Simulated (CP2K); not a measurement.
# CrNH2ClO2 (SMILES [NH2][Cr](=[O])(=[O])[Cl]): GFN1-xTB

Aim: the energy change on altering one bond length of CrNH2ClO2 at GFN1-xTB, from 2 runs. 

Program for the calculation: CP2K 2026.2.

1 further run of the same task is left out (set aside as unsound or not needed).

**1. The system as given**

CrNH2ClO2: 7 atoms, total charge 0, spin state singlet. SMILES: `[NH2][Cr](=[O])(=[O])[Cl]`. Geometry: a GFN2-xTB relaxation, a rough one for these elements and not checked as a minimum. This is one conformer, not always the lowest.

Bond lengths: N1–Cr2 1.803 Å, Cr2–O3 1.547 Å, Cr2–O4 1.547 Å, Cr2–Cl5 2.043 Å, N1–H6 1.019 Å, N1–H7 1.018 Å. Angles: N1–Cr2–O3 106.5°, N1–Cr2–O4 106.5°, N1–Cr2–Cl5 106.6°, O3–Cr2–O4 121.2°, O3–Cr2–Cl5 107.6°, O4–Cr2–Cl5 107.6°, Cr2–N1–H6 125.0°, Cr2–N1–H7 125.4°, H6–N1–H7 108.8°.

**2. Energy and forces at GFN1-xTB**

Contents of qs.inp:

```
&GLOBAL
  PROJECT_NAME qs
  RUN_TYPE ENERGY_FORCE
  PRINT_LEVEL MEDIUM
&END

&FORCE_EVAL
  METHOD Quickstep
  &DFT
    &QS
      METHOD XTB
      EPS_DEFAULT 1.0E-10
      &XTB
        GFN_TYPE TBLITE
        &TBLITE
          METHOD GFN1
        &END
        CHECK_ATOMIC_CHARGES F
      &END
    &END
    &POISSON
      PERIODIC NONE
      POISSON_SOLVER ANALYTIC
    &END
    &SCF
      SCF_GUESS ATOMIC
      EPS_SCF 1.0E-07
      MAX_SCF 150
      ADDED_MOS 2
      &DIAGONALIZATION
        ALGORITHM STANDARD
      &END
      &MIXING
        METHOD DIRECT_P_MIXING
        ALPHA 0.4
      &END
      &SMEAR ON
        METHOD FERMI_DIRAC
        ELECTRONIC_TEMPERATURE [K] 300
      &END
    &END
    &PRINT
      &MOMENTS
        PERIODIC F
        REFERENCE COM
        MAX_MOMENT 1
      &END
      &MO ON
        ENERGIES T
        OCCUPATION_NUMBERS T
        NDIGITS 6
        &EACH
          QS_SCF 0
        &END
        ADD_LAST NUMERIC
      &END
      &HIRSHFELD OFF
      &END
    &END
  &END
  &SUBSYS
    &CELL
      ABC 19.3 18.7 18.9
      PERIODIC NONE
    &END
    &COORD
      UNIT bohr
      N     -1.5627657     0.9483969     0.8824076
      Cr     1.0042383    -0.8449721    -0.4586932
      O      2.9025626    -1.3248492     1.7121864
      O     -0.2089659    -3.0637374    -1.9251774
      Cl     2.7295582     1.4552403    -3.0344655
      H     -1.4687896     1.9508021     2.5235214
      H     -3.3958567     0.8791195     0.3002397
    &END
    &TOPOLOGY
      &CENTER_COORDINATES
      &END
    &END
  &END
  &PRINT
    &FORCES ON
    &END
  &END
&END
```

On the command line:

```
$ OMP_NUM_THREADS=1 cp2k.psmp qs.inp > qs.out
```

Log, cut to the lines that bear on the results:

```text
CP2K| version string:                                       CP2K version 2026.2
[...]
 GLOBAL| Method name                                                        CP2K
[...]
 GLOBAL| Run type                                                   ENERGY_FORCE
[...]
                             - Atoms:                                          7
[...]
                             - Spherical basis functions:                     34
[...]
 Number of electrons:                                                         32
[...]
  *** SCF run converged in    47 steps ***
[...]
  Fermi energy:                                                -0.43656846386721
[...]
 TB_DIPOLE| Moment [Debye]         -2.62956294       4.07368594       0.30964136
 TB_DIPOLE| Derivative [a.u.]       0.00000000       0.00000000       0.00000000
[...]
 ENERGY| Total FORCE_EVAL ( QS ) energy [hartree]            -19.826259080766320
 FORCES| Atomic forces [hartree/bohr]
 FORCES|   Atom     x               y               z               |f|
 FORCES|      1  1.20827060E-02 -7.54430845E-03 -6.21428903E-03   1.55410991E-02
 FORCES|      2 -1.89016644E-02 -2.81858597E-03  1.74624399E-02   2.58873357E-02
 FORCES|      3 -1.34508510E-02  7.50770718E-04 -1.44611457E-02   1.97639516E-02
 FORCES|      4  8.86430566E-03  1.32145033E-02  1.17031924E-02   1.97525625E-02
 FORCES|      5  3.07720563E-03  3.34479634E-03 -4.22560299E-03   6.20585027E-03
 FORCES|      6  4.65745187E-04 -5.55604148E-03 -6.40423848E-03   8.49121817E-03
 FORCES|      7  7.86255292E-03 -1.39113447E-03  2.13964387E-03   8.26638188E-03
 FORCES| Sum     1.24900090E-16 -1.29020059E-16  5.76795556E-17
 FORCES| Total atomic force                                       1.88608428E-16
[...]
```

It took 0.32 s on 1 thread of Arm Neoverse V1, shared host.

**3. The distorted shape at the same level**

Contents of run.inp:

```
&GLOBAL
   PROJECT run
   RUN_TYPE ENERGY_FORCE
   PRINT_LEVEL MEDIUM
&END GLOBAL

&FORCE_EVAL
   METHOD Quickstep
   &DFT
      &QS
         METHOD XTB
         EPS_DEFAULT 1.0E-10
         &XTB
            GFN_TYPE TBLITE
            &TBLITE
               METHOD GFN1
            &END TBLITE
            CHECK_ATOMIC_CHARGES F
         &END XTB
      &END QS
      ! cluster boundary conditions
      &POISSON
         PERIODIC NONE
         POISSON_SOLVER ANALYTIC
      &END POISSON
      &SCF
         SCF_GUESS ATOMIC
         EPS_SCF 1.0E-07
         MAX_SCF 150
         ADDED_MOS 2
         &DIAGONALIZATION
            ALGORITHM STANDARD
         &END DIAGONALIZATION
         &MIXING
            METHOD DIRECT_P_MIXING
            ALPHA 0.4
         &END MIXING
         &SMEAR ON
            METHOD FERMI_DIRAC
            ELECTRONIC_TEMPERATURE [K] 300
         &END SMEAR
      &END SCF
      ! extra output
      &PRINT
         &MOMENTS
            PERIODIC F
            REFERENCE COM
            MAX_MOMENT 1
         &END MOMENTS
         &MO ON
            ENERGIES T
            OCCUPATION_NUMBERS T
            NDIGITS 6
            &EACH
               QS_SCF 0
            &END EACH
            ADD_LAST NUMERIC
         &END MO
         &HIRSHFELD OFF
         &END HIRSHFELD
      &END PRINT
   &END DFT
   ! atoms, cell and kinds
   &SUBSYS
      &CELL
         ABC 19.8 19 19.2
         PERIODIC NONE
      &END CELL
      &COORD
         UNIT bohr
         N     -2.4612662     1.5761091     1.3518175
         Cr     1.0042383    -0.8449721    -0.4586932
         O      2.9025626    -1.3248492     1.7121864
         O     -0.2089659    -3.0637374    -1.9251774
         Cl     2.7295582     1.4552403    -3.0344655
         H     -2.3672902     2.5785143     2.9929312
         H     -4.2943573     1.5068317     0.7696495
      &END COORD
      &TOPOLOGY
         &CENTER_COORDINATES
         &END CENTER_COORDINATES
      &END TOPOLOGY
   &END SUBSYS
   ! extra output
   &PRINT
      &FORCES ON
      &END FORCES
   &END PRINT
&END FORCE_EVAL
```

On the command line:

```
$ OMP_NUM_THREADS=1 cp2k.psmp -i run.inp > run.out 2>&1
```

Log, cut to the lines that bear on the results:

```text
CP2K| version string:                                       CP2K version 2026.2
[...]
 GLOBAL| Method name                                                        CP2K
[...]
 GLOBAL| Run type                                                   ENERGY_FORCE
[...]
                             - Atoms:                                          7
[...]
                             - Spherical basis functions:                     34
[...]
 Number of electrons:                                                         32
[...]
  *** SCF run converged in    52 steps ***
[...]
  Fermi energy:                                                -0.44264843884778
[...]
 TB_DIPOLE| Moment [Debye]         -2.11997183       4.00921261      -0.09511001
 TB_DIPOLE| Derivative [a.u.]       0.00000000       0.00000000       0.00000000
[...]
 ENERGY| Total FORCE_EVAL ( QS ) energy [hartree]            -19.769826061370683
 FORCES| Atomic forces [hartree/bohr]
 FORCES|   Atom     x               y               z               |f|
 FORCES|      1  2.74770462E-02 -9.62081239E-03 -1.83935670E-02   3.44364837E-02
 FORCES|      2 -3.71640666E-02  8.05179694E-03  2.79894811E-02   4.72166320E-02
 FORCES|      3 -1.41189295E-02  3.05138576E-04 -1.55117146E-02   2.09773824E-02
 FORCES|      4  9.79793809E-03  1.36136421E-02  1.24688285E-02   2.08998212E-02
 FORCES|      5  5.30238149E-04  3.42678834E-03 -2.08488421E-03   4.04608119E-03
 FORCES|      6  3.48625226E-03 -9.70225414E-03 -6.00827147E-03   1.19326031E-02
 FORCES|      7  9.99152141E-03 -6.07429943E-03  1.54012770E-03   1.17940496E-02
 FORCES| Sum    -1.26634814E-16  1.08420217E-16  6.11490025E-17
 FORCES| Total atomic force                                       1.77568353E-16
[...]
```

Wall time 0.32 s (1 thread of Arm Neoverse V1, shared host).

**4. Outcome**

At GFN1-xTB:

| quantity | value |
| --- | --- |
| first shape: total energy | -19.82626 Eh |
| first shape: dipole moment (from atomic charges alone) | 4.86 D |
| first shape: HOMO energy | -13.29 eV |
| first shape: LUMO energy | -11.00 eV |
| first shape: HOMO–LUMO gap | 2.29 eV |
| first shape: largest force on an atom | 1.331 eV/Å |
| distorted shape: total energy | -19.76983 Eh |
| distorted shape: dipole moment (from atomic charges alone) | 4.54 D |
| distorted shape: HOMO energy | -12.39 eV |
| distorted shape: LUMO energy | -11.70 eV |
| distorted shape: HOMO–LUMO gap | 0.70 eV |
| distorted shape: largest force on an atom | 2.428 eV/Å |
| energy change with the N1–Cr2 bond stretched from 1.803 to 2.434 Å | 1.536 eV |

**Reading.** With the N1–Cr2 bond stretched from 1.803 to 2.434 Å the energy rises by 1.54 eV (148 kJ/mol). The first shape isn't relaxed at this level, so the change isn't measured from a minimum. The largest force (first shape) is 1.33 eV/Å: the shape isn't a stationary point for this species at this level. The dipole (first shape) comes from point charges on the atoms alone, without atomic dipoles, so it is partial. The dipole (distorted shape) comes from point charges on the atoms alone, without atomic dipoles, so it is partial.
